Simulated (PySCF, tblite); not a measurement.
# C4H11GeNS2: geometry, infrared bands and NMR shifts

Wanted: the infrared bands and NMR shifts of C4H11GeNS2 (`CSC/C(CS)=[N]\[GeH3]`), by calculation.

Computed with tblite 0.8.0 and PySCF 2.14.0, with density-fitted response routines of our own, on a single molecule in the gas phase. Atoms count from 0, in the outputs and in this text.

### 1 The starting structure

19 atoms, charge 0, multiplicity 1; geometry from: force field or distance geometry start.

Bonds of the start (Å): C0–S1 1.83, S1–C2 1.78, C2–C3 1.48, C3–C4 1.49, C4–S5 1.82, C3–N6 1.27, N6–Ge7 1.83, C0–H8 1.10, C0–H9 1.12, C0–H10 1.12, C2–H11 1.12, C2–H12 1.12, C4–H13 1.11, C4–H14 1.11, S5–H15 1.40, Ge7–H16 1.57, Ge7–H17 1.57, Ge7–H18 1.54.

### 2 Optimising the geometry with GFN2-xTB

The job: settings as JSON, then the geometry in Å.

```
{"job": {"kind": "relax", "xc": "GFN2-xTB", "basis": "xTB"}, "charge": 0, "multiplicity": 1}
C      2.992500    -0.369700    -0.013200
S      1.925200     1.112400     0.021900
C      0.342500     0.752900    -0.707200
C     -0.508600    -0.202900     0.035000
C     -0.111500    -1.607200     0.351300
S     -1.453400    -2.453100     1.242200
N     -1.638300     0.188300     0.454400
Ge    -2.248000     1.886400     0.164100
H      2.510000    -1.114300    -0.659600
H      3.041000    -0.744900     1.039900
H      4.018400    -0.110400    -0.375300
H     -0.243700     1.658100    -0.998700
H      0.577100     0.213200    -1.659400
H      0.045100    -2.194300    -0.583400
H      0.815500    -1.606900     0.958900
H     -2.567700    -2.539300     0.396700
H     -3.007600     2.032800    -1.205100
H     -3.342900     2.138100     1.263300
H     -1.155400     2.970000     0.266800
```

Command:

```console
OMP_NUM_THREADS=1 python probes_run.py task.json out
```

One launch serves the whole session: the jobs run in the order shown.

Output:

```text
step      E/eV     max force
  0    -692.43105    2.847
  1    -692.72700    1.400
  2    -692.93548    1.602
  3    -693.04153    0.788
  4    -693.12978    0.580
  5    -693.17965    0.459
  6    -693.20296    0.374
  7    -693.22782    0.276
  8    -693.23939    0.302
  9    -693.24923    0.301
 10    -693.25794    0.219
 11    -693.26712    0.222
 12    -693.27623    0.218
 13    -693.28704    0.306
 14    -693.30006    0.330
 15    -693.31387    0.330
 16    -693.32465    0.221
 17    -693.33012    0.214
 18    -693.33327    0.176
 19    -693.33667    0.149
 20    -693.33966    0.132
 21    -693.34154    0.110
 22    -693.34263    0.073
 23    -693.34358    0.088
 24    -693.34471    0.095
 25    -693.34588    0.128
 26    -693.34705    0.131
 27    -693.34846    0.105
 28    -693.35052    0.119
 29    -693.35326    0.124
 30    -693.35596    0.108
 31    -693.35821    0.097
 32    -693.36041    0.111
 33    -693.36291    0.132
 34    -693.36571    0.134
 35    -693.36853    0.118
 36    -693.37125    0.112
 37    -693.37407    0.127
 38    -693.37723    0.131
 39    -693.38045    0.149
 40    -693.38294    0.152
 41    -693.38438    0.134
 42    -693.38354    0.314
 43    -693.38658    0.098
 44    -693.38761    0.081
 45    -693.39018    0.127
 46    -693.39222    0.121
 47    -693.39579    0.154
 48    -693.40026    0.164
 49    -693.40013    0.438
 50    -693.40822    0.158
 51    -693.41106    0.122
 52    -693.41731    0.231
 53    -693.41936    0.126
 54    -693.42200    0.118
 55    -693.42612    0.136
 56    -693.42914    0.171
 57    -693.43269    0.156
 58    -693.43681    0.140
 59    -693.44101    0.131
 60    -693.44350    0.203
 61    -693.44510    0.176
 62    -693.44774    0.115
 63    -693.44989    0.115
 64    -693.45133    0.109
 65    -693.45255    0.085
 66    -693.45355    0.060
 67    -693.45439    0.055
 68    -693.45500    0.055
 69    -693.45543    0.054
 70    -693.45585    0.051
 71    -693.45638    0.048
 72    -693.45701    0.068
 73    -693.45761    0.058
 74    -693.45809    0.056
 75    -693.45851    0.042
 76    -693.45892    0.051
 77    -693.45944    0.046
 78    -693.45983    0.047
 79    -693.46017    0.041
 80    -693.46057    0.046
 81    -693.46114    0.065
 82    -693.46182    0.063
 83    -693.46253    0.073
 84    -693.46329    0.086
 85    -693.46427    0.097
 86    -693.46566    0.108
 87    -693.46675    0.139
 88    -693.46874    0.062
 89    -693.46992    0.056
 90    -693.47055    0.058
 91    -693.47162    0.069
 92    -693.47280    0.064
 93    -693.47373    0.039
 94    -693.47404    0.069
 95    -693.47428    0.038
 96    -693.47450    0.035
 97    -693.47532    0.041
 98    -693.47588    0.055
 99    -693.47684    0.068
100    -693.47758    0.070
101    -693.47817    0.064
102    -693.47861    0.097
103    -693.47915    0.057
104    -693.47967    0.041
105    -693.48013    0.034
106    -693.48032    0.034
107    -693.48085    0.037
108    -693.48132    0.051
109    -693.48184    0.048
110    -693.48225    0.063
111    -693.48263    0.041
112    -693.48300    0.039
113    -693.48348    0.045
114    -693.48408    0.049
115    -693.48474    0.047
116    -693.48543    0.045
117    -693.48612    0.046
118    -693.48682    0.048
119    -693.48742    0.055
120    -693.48809    0.052
121    -693.48877    0.049
122    -693.48961    0.049
123    -693.49045    0.056
124    -693.49104    0.036
125    -693.49127    0.047
126    -693.49145    0.029
127    -693.49155    0.026
128    -693.49173    0.029
129    -693.49188    0.033
130    -693.49204    0.030
131    -693.49216    0.026
132    -693.49228    0.024
133    -693.49239    0.030
134    -693.49255    0.041
135    -693.49278    0.040
136    -693.49310    0.036
137    -693.49348    0.038
138    -693.49383    0.043
139    -693.49407    0.042
140    -693.49424    0.032
141    -693.49435    0.023
142    -693.49442    0.021
143    -693.49450    0.021
144    -693.49459    0.028
145    -693.49469    0.025
146    -693.49478    0.020
147    -693.49485    0.027
148    -693.49494    0.024
149    -693.49508    0.041
150    -693.49531    0.058
151    -693.49567    0.074
152    -693.49613    0.069
153    -693.49674    0.068
154    -693.49740    0.084
155    -693.49808    0.085
156    -693.49885    0.079
157    -693.49985    0.069
158    -693.50066    0.050
159    -693.50178    0.066
160    -693.50278    0.076
161    -693.50274    0.134
162    -693.50397    0.060
163    -693.50424    0.050
164    -693.50458    0.040
165    -693.50477    0.047
166    -693.50526    0.055
167    -693.50568    0.049
168    -693.50619    0.041
169    -693.50668    0.041
170    -693.50714    0.066
171    -693.50748    0.068
172    -693.50674    0.106
173    -693.50808    0.038
174    -693.50824    0.025
175    -693.50846    0.030
176    -693.50858    0.032
177    -693.50877    0.039
178    -693.50901    0.036
179    -693.50928    0.053
180    -693.50957    0.057
181    -693.50990    0.048
182    -693.51035    0.037
183    -693.51083    0.039
184    -693.51121    0.051
185    -693.51179    0.065
186    -693.51220    0.122
187    -693.51298    0.073
188    -693.51400    0.064
189    -693.51546    0.100
190    -693.51704    0.107
191    -693.51846    0.130
192    -693.51989    0.074
193    -693.52133    0.073
194    -693.52291    0.088
195    -693.52357    0.123
196    -693.52546    0.141
197    -693.52794    0.131
198    -693.53474    0.147
199    -693.54146    0.185
200    -693.54542    0.191
201    -693.55021    0.270
202    -693.55683    0.242
203    -693.56209    0.196
204    -693.56659    0.286
205    -693.57201    0.179
206    -693.57638    0.138
207    -693.58084    0.170
208    -693.58477    0.146
209    -693.58882    0.205
210    -693.59279    0.234
211    -693.59779    0.148
212    -693.60180    0.148
213    -693.60400    0.164
214    -693.60681    0.151
215    -693.60910    0.154
216    -693.61268    0.182
217    -693.61613    0.176
218    -693.61919    0.138
219    -693.62169    0.147
220    -693.62417    0.100
221    -693.62694    0.101
222    -693.62984    0.187
223    -693.63235    0.137
224    -693.63417    0.095
225    -693.63646    0.092
226    -693.63729    0.083
227    -693.63891    0.079
228    -693.64001    0.071
229    -693.64099    0.071
230    -693.64212    0.082
231    -693.64335    0.088
232    -693.64428    0.060
233    -693.64494    0.068
234    -693.64546    0.051
235    -693.64595    0.052
236    -693.64637    0.052
237    -693.64679    0.040
238    -693.64720    0.038
239    -693.64761    0.047
240    -693.64795    0.037
241    -693.64820    0.040
242    -693.64839    0.033
243    -693.64856    0.038
244    -693.64872    0.035
245    -693.64883    0.025
246    -693.64889    0.022
247    -693.64893    0.017
248    -693.64897    0.015
249    -693.64901    0.013
250    -693.64903    0.011
251    -693.64905    0.009
```

Along the way: (not every step is listed)

| step | energy from step 0 (eV) | largest force (eV/Å) |
| --- | --- | --- |
| 0 | 0.0000 | 2.8472 |
| 1 | -0.2959 | 1.3998 |
| 2 | -0.5044 | 1.6023 |
| 3 | -0.6105 | 0.7877 |
| 4 | -0.6987 | 0.5805 |
| 5 | -0.7486 | 0.4591 |
| 6 | -0.7719 | 0.3745 |
| 7 | -0.7968 | 0.2765 |
| 8 | -0.8083 | 0.3017 |
| 31 | -0.9272 | 0.0972 |
| 54 | -0.9909 | 0.1181 |
| 77 | -1.0284 | 0.0462 |
| 100 | -1.0465 | 0.0704 |
| 123 | -1.0594 | 0.0555 |
| 146 | -1.0637 | 0.0204 |
| 169 | -1.0756 | 0.0407 |
| 192 | -1.0888 | 0.0737 |
| 215 | -1.1780 | 0.1543 |
| 238 | -1.2161 | 0.0382 |
| 246 | -1.2178 | 0.0218 |
| 247 | -1.2179 | 0.0168 |
| 248 | -1.2179 | 0.0148 |
| 249 | -1.2180 | 0.0128 |
| 250 | -1.2180 | 0.0108 |
| 251 | -1.2180 | 0.0095 |

Close pairs (by a distance rule), those that changed most:

```csv
bond,before (Å),after (Å),change (Å)
Ge7–H17,1.572,1.489,-0.083
Ge7–H16,1.573,1.496,-0.077
S5–H15,1.401,1.335,-0.067
Ge7–H18,1.542,1.496,-0.046
S1–C2,1.779,1.816,+0.037
C0–H10,1.118,1.085,-0.033
C0–H9,1.119,1.087,-0.032
C2–H12,1.119,1.090,-0.029
```

The next job starts from the end point, and lists it.

### 3 Infrared spectrum with GFN2-xTB

The job: settings as JSON, then the geometry in Å.

```
{"job": {"kind": "ir", "xc": "GFN2-xTB", "basis": "xTB"}, "charge": 0, "multiplicity": 1}
C      2.205741     0.515796     0.730006
S      1.406357     1.436906    -0.610835
C      0.506438     0.073141    -1.404245
C     -0.481503    -0.548311    -0.448395
C     -0.450497    -2.051834    -0.444657
S     -1.567717    -2.792050     0.788626
N     -1.264517     0.085454     0.294628
Ge    -1.510366     1.872050     0.567975
H      2.831000    -0.265896     0.307460
H      1.450934     0.094858     1.389750
H      2.818554     1.226787     1.274342
H     -0.028734     0.532632    -2.236781
H      1.225347    -0.650941    -1.788096
H     -0.739023    -2.418533    -1.433278
H      0.561451    -2.404437    -0.232723
H     -2.066303    -1.605775     1.143528
H     -2.942317     1.887314     1.000246
H     -0.635967     2.254349     1.711261
H     -1.328681     2.767738    -0.616275
```

Output:

```text
mode    cm-1     km/mol
  1      27.9      5.36
  2      58.4      1.68
  3      91.1      2.03
  4     102.9      3.97
  5     135.1     13.29
  6     158.0      3.65
  7     171.4      1.73
  8     209.0      0.56
  9     220.1      0.08
 10     245.5     31.15
 11     271.2     10.42
 12     330.1      8.25
 13     430.3     36.76
 14     466.7     31.86
 15     542.3     79.52
 16     584.8    128.23
 17     658.0     48.63
 18     715.0      2.41
 19     736.2      8.09
 20     758.6    219.04
 21     765.7    132.30
 22     815.0    135.77
 23     822.7     15.73
 24     854.8     72.62
 25     862.3     76.66
 26     867.2     40.28
 27     933.8      9.49
 28     949.7      2.29
 29     960.8      7.11
 30    1055.8     77.29
 31    1083.8     15.06
 32    1129.9      8.95
 33    1210.1     12.91
 34    1232.9     12.36
 35    1319.4      0.52
 36    1410.0     11.61
 37    1414.3      5.41
 38    1446.7      7.02
 39    1450.1      6.93
 40    1723.7    200.96
 41    1981.5    128.88
 42    2049.0    450.31
 43    2086.3    371.67
 44    2366.6     47.91
 45    2942.1      2.97
 46    2963.1      3.89
 47    2975.9     16.99
 48    2980.2      1.75
 49    3014.4      6.67
 50    3025.7      8.07
 51    3062.7      1.98
```

Which atoms move in the most intense modes:

```csv
cm⁻¹,km/mol,atoms
585,128.2,"H17 35 %, H16 33 %, H18 11 %"
759,219.0,"H17 23 %, H18 21 %, H16 16 %"
766,132.3,"H17 17 %, C4 15 %, H18 11 %"
815,135.8,"H17 40 %, H16 27 %, H18 25 %"
1724,201.0,"C3 57 %, N6 42 %"
1982,128.9,"H18 67 %, H16 17 %, H17 15 %"
2049,450.3,"H16 71 %, H18 25 %"
2086,371.7,"H17 81 %, H16 10 %"
```

### 4 NMR shieldings: PBE0/pcSseg-1

Same as in step 3 but for these lines:

```diff
@@ -1,2 +1,2 @@
-{"job": {"kind": "ir", "xc": "GFN2-xTB", "basis": "xTB"}, "charge": 0, "multiplicity": 1}
+{"job": {"kind": "nmr", "xc": "PBE0", "basis": "pcSseg-1"}, "charge": 0, "multiplicity": 1}
 C      2.205741     0.515796     0.730006
```

Method: GIAO PBE0/pcSseg-1 NMR shielding, non-relativistic, gas phase.

Output:

```text
coarse grid: 73080 points
cycle   1  E = -3085.9925976952  dE =  2.015e-01  |g| = 9.354e-01  |ddm| = 4.142e+00
cycle   2  E = -3085.9044546553  dE =  8.814e-02  |g| = 1.101e+00  |ddm| = 1.365e+00
cycle   3  E = -3086.0560011956  dE = -1.515e-01  |g| = 3.124e-01  |ddm| = 1.042e+00
cycle   4  E = -3086.0763677424  dE = -2.037e-02  |g| = 7.447e-02  |ddm| = 3.040e-01
cycle   5  E = -3086.0772147419  dE = -8.470e-04  |g| = 1.084e-02  |ddm| = 7.349e-02
cycle   6  E = -3086.0772400350  dE = -2.529e-05  |g| = 4.291e-03  |ddm| = 1.926e-02
cycle   7  E = -3086.0772441539  dE = -4.119e-06  |g| = 1.210e-03  |ddm| = 5.788e-03
final grid: 151448 points
cycle   8  E = -3086.0772997703  dE =  1.659e-07  |g| = 1.578e-03  |ddm| = 3.792e-03
cycle   9  E = -3086.0772990073  dE =  7.630e-07  |g| = 2.329e-03  |ddm| = 4.389e-03
cycle  10  E = -3086.0773004127  dE = -1.405e-06  |g| = 1.863e-04  |ddm| = 2.724e-03
cycle  11  E = -3086.0773004192  dE = -6.503e-09  |g| = 5.869e-05  |ddm| = 1.900e-04
cycle  12  E = -3086.0773004199  dE = -7.799e-10  |g| = 8.541e-06  |ddm| = 6.558e-05
converged SCF energy = -3086.0773004199

GIAO shielding tensors (ppm)
atom      isotropic    diamagn.    paramagn.     s11        s22        s33       span
  0 C      168.465     252.542     -84.077    152.247    164.325    188.823     36.575
  1 S      539.626    1057.943    -518.317    434.282    476.390    708.207    273.925
  2 C      141.347     252.901    -111.555    119.176    142.592    162.272     43.096
  3 C       10.239     257.331    -247.092    -95.208      2.203    123.721    218.928
  4 C      143.294     250.440    -107.145    121.842    131.321    176.721     54.879
  5 S      668.469    1054.880    -386.411    553.304    600.376    851.726    298.422
  6 N      -83.870     333.580    -417.450   -396.485   -144.722    289.597    686.082
  7 Ge    1498.086    2755.760   -1257.673   1386.285   1495.386   1612.588    226.303
  8 H       29.991      30.757      -0.766     25.521     26.758     37.695     12.174
  9 H       29.951      32.622      -2.671     24.628     30.955     34.270      9.643
 10 H       29.939      29.608       0.331     24.893     26.253     38.670     13.777
 11 H       28.404      31.382      -2.979     25.270     25.827     34.114      8.844
 12 H       28.514      32.661      -4.147     22.413     28.961     34.167     11.754
 13 H       28.037      29.349      -1.312     21.464     28.903     33.745     12.281
 14 H       28.515      31.177      -2.663     22.913     28.759     33.872     10.959
 15 H       26.641      29.287      -2.646     16.715     26.245     36.963     20.247
 16 H       26.850      28.850      -2.000     19.302     22.446     38.802     19.500
 17 H       26.959      29.608      -2.649     20.135     24.137     36.605     16.470
 18 H       26.544      29.459      -2.915     18.558     24.195     36.879     18.321
```

Wall time 38 s (1 thread of Intel Xeon 6975P-C, shared host); peak memory 0.97 GiB.

The references, computed at this level on geometries of the same kind, shield at (ppm): ¹H TMS 31.72, ¹³C TMS 186.9, ¹⁵N NH3 267.7, ³³S CS2 504, ⁷³Ge GeMe4 1331. Their shielding less the atom's gives the shift. The references are single molecules in the gas phase, so shifts against H2O, NH3, PH3, H3PO4 or CFCl3 are not on the usual liquid scales and can be off by tens of ppm. Atoms listed in one row are averaged.

| atoms | environment | σ (ppm) | δ (ppm) |
| --- | --- | --- | --- |
| C3 | C=N carbon | 10.2 | 176.7 |
| C2 | sp3 CH2 bonded to S | 141.3 | 45.6 |
| C4 | sp3 CH2 bonded to S | 143.3 | 43.6 |
| C0 | methyl carbon bonded to S | 168.5 | 18.5 |
| H15 | hydrogen on a thiol sulfur | 26.64 | 5.08 |
| H16, H17, H18 | hydrogen on a germanium bonded to N | 26.78 | 4.93 |
| H13, H14 | hydrogen on an sp3 CH2 bonded to S | 28.28 | 3.44 |
| H11, H12 | hydrogen on an sp3 CH2 bonded to S | 28.46 | 3.26 |
| H8, H9, H10 | hydrogen on a methyl carbon bonded to S | 29.96 | 1.76 |
| S1 | sulfide sulfur | 540 | -36 |
| S5 | thiol sulfur | 668 | -165 |
| N6 | imine nitrogen | -83.9 | 351.6 |
| Ge7 | germanium bonded to N, 3 H | 1498 | -167 |

Charges from the same density, by scheme (e):

```
atoms  Mulliken    IAO  Hirshfeld  ESP fit
   C0     -0.37  -0.51      -0.12    -0.42
   S1     -0.06   0.13       0.05    -0.11
   C2     -0.26  -0.39      -0.08    -0.53
   C3      0.08   0.19       0.10     0.44
   C4     -0.27  -0.37      -0.08    -0.45
   S5     -0.16  -0.11      -0.11    -0.31
   N6     -0.68  -0.51      -0.22    -0.35
  Ge7      0.43   0.60       0.32     0.28
```

Mayer bond orders: C0–S1 0.98, S1–C2 1.02, C2–C3 0.94, C3–C4 0.95, C4–S5 1.05, C3–N6 1.90, N6–Ge7 0.81.

### 5 Outcome

| quantity | value |
| --- | --- |
| strongest single infrared mode (GFN2-xTB) | 2049 cm⁻¹, 450 km/mol |
| zero-point energy (GFN2-xTB) | 83.9 kcal/mol |
| ¹³C shifts against TMS (PBE0/pcSseg-1) | 176.7, 45.6, 43.6, 18.5 ppm |
| ¹H shifts against TMS (PBE0/pcSseg-1, means over atoms taken as alike) | 5.08, 4.93, 3.44, 3.26, 1.76 ppm |
| ³³S shifts against CS2 (PBE0/pcSseg-1) | -36, -165 ppm |
| ¹⁵N shifts against NH3 (PBE0/pcSseg-1) | 351.6 ppm |
| ⁷³Ge shifts against GeMe4 (PBE0/pcSseg-1) | -167 ppm |

What this shows: Over 251 steps the energy fell by 1.218 eV; of the close pairs, Ge7–H17 changed most, 1.572 to 1.489 Å. No mode is imaginary among the 51: a minimum at this level. The strongest single mode, at 2049 cm⁻¹, moves mainly H16. GFN2-xTB is a fitted tight-binding method: band positions and strengths are rough. Its intensities can rank the bands wrongly. At PBE0/pcSseg-1: The widest tensor belongs to N6: span 686 ppm, with a paramagnetic part of -417 ppm. Spin-orbit coupling is left out, which matters for shieldings and couplings at and beside the heavy atoms.
